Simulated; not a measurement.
Debugging a rigid torsion scan of CH7AlN2, SMILES NC[NH][AlH2] (unnamed code through its Python package).

The cells in order, each with its output:

In [1]:
```python
import dft
from ase import Atoms
```

In [2]:
```python
atoms = Atoms(["N", "C", "N", "Al", "H", "H", "H", "H", "H", "H", "H"], positions=[
    (-0.8532, 1.7309, 0.2188),
    (-0.3154, 0.5482, -0.3223),
    (0.1719, -0.2577, 0.7671),
    (1.0353, -1.8891, 0.1162),
    (-1.2447, 2.332, -0.6213),
    (-1.744, 1.5288, 0.7678),
    (0.5399, 0.8218, -1.0166),
    (-1.0497, -0.0007, -0.8892),
    (0.9915, 0.285, 1.2739),
    (2.1577, -1.854, -0.9156),
    (0.3761, -3.3022, 0.642),
])
```

In [3]:
```python
# start the scan from a relaxed geometry
first = dft.Crystal.molecule_from_ase(atoms).calculation()
first = first.basis(gaussian="6-31G*")
first = first.functional("r2scan0")
first = first.charge(0.5)
first = first.relax(force_tolerance=0.02, max_steps=30)
atoms.positions = first.run().report["positions_ang"]

start = atoms.get_dihedral(0, 1, 2, 3)
energies = {}
for turn in range(0, 360, 40):
    turned = atoms.copy()
    turned.set_dihedral(0, 1, 2, 3, start + turn, indices=[2, 3, 8, 9, 10])
    model = (
        dft.Crystal.molecule_from_ase(turned).calculation()
        .basis(gaussian="6-31G*")
        .functional("r2scan0")
        .charge(0.5)
    )
    energies[round((start + turn) % 360)] = model.run().report["free_energy_ev"]
floor = min(energies.values())
print("dihedral N0-C1-N2-Al3 (deg)   E - E(min) (kJ/mol)")
for angle, e in sorted(energies.items()):
    print(f"{angle:8d} {96.485332 * (e - floor):14.3f}  " + "#" * int(30 * (e - floor) / max(max(energies.values()) - floor, 1e-9)))
```
```text
Traceback (most recent call last):
  File "<cell 3>", line 7, in <module>
    atoms.positions = first.run().report["positions_ang"]
                      ~~~~~~~~~^^
  ...
dft.RefusalError: invalid value for `total_charge`: a molecule in open space takes a whole number
```

Find the fault and give the corrected session.

The fault: a molecule's charge must be whole. Mended:

```diff
--- before
+++ after
@@
 first = first.functional("r2scan0")
-first = first.charge(0.5)
-first = first.relax(force_tolerance=0.02, max_steps=30)
+first = first.relax(force_tolerance=0.02, max_steps=80)
 atoms.positions = first.run().report["positions_ang"]
@@
         .functional("r2scan0")
-        .charge(0.5)
     )
```

Run as a notebook:

(earlier cells as before)

**Cell 3**
```python
# start the scan from a relaxed geometry
first = dft.Crystal.molecule_from_ase(atoms).calculation()
first = first.basis(gaussian="6-31G*")
first = first.functional("r2scan0")
first = first.relax(force_tolerance=0.02, max_steps=80)
atoms.positions = first.run().report["positions_ang"]

start = atoms.get_dihedral(0, 1, 2, 3)
energies = {}
for turn in range(0, 360, 40):
    turned = atoms.copy()
    turned.set_dihedral(0, 1, 2, 3, start + turn, indices=[2, 3, 8, 9, 10])
    model = (
        dft.Crystal.molecule_from_ase(turned).calculation()
        .basis(gaussian="6-31G*")
        .functional("r2scan0")
    )
    energies[round((start + turn) % 360)] = model.run().report["free_energy_ev"]
floor = min(energies.values())
print("dihedral N0-C1-N2-Al3 (deg)   E - E(min) (kJ/mol)")
for angle, e in sorted(energies.items()):
    print(f"{angle:8d} {96.485332 * (e - floor):14.3f}  " + "#" * int(30 * (e - floor) / max(max(energies.values()) - floor, 1e-9)))
```
Output:
```text
dihedral N0-C1-N2-Al3 (deg)   E - E(min) (kJ/mol)
       4         16.554  #####################
      44         20.772  ##########################
      84         12.429  ################
     124          0.000
     164         13.339  #################
     204         23.266  ##############################
     244         13.309  #################
     284         10.795  #############
     324         13.258  #################
```

The scan is rigid and the energies are electronic, in a modest basis. With rigid groups the curve can differ much from the relaxed path, the start wasn't checked as a minimum of this torsion, and equivalent turns needn't return to the same energy. Run time: 2.7 min on 1 thread of Arm Neoverse V1, on a shared host, peak memory 0.25 GiB.
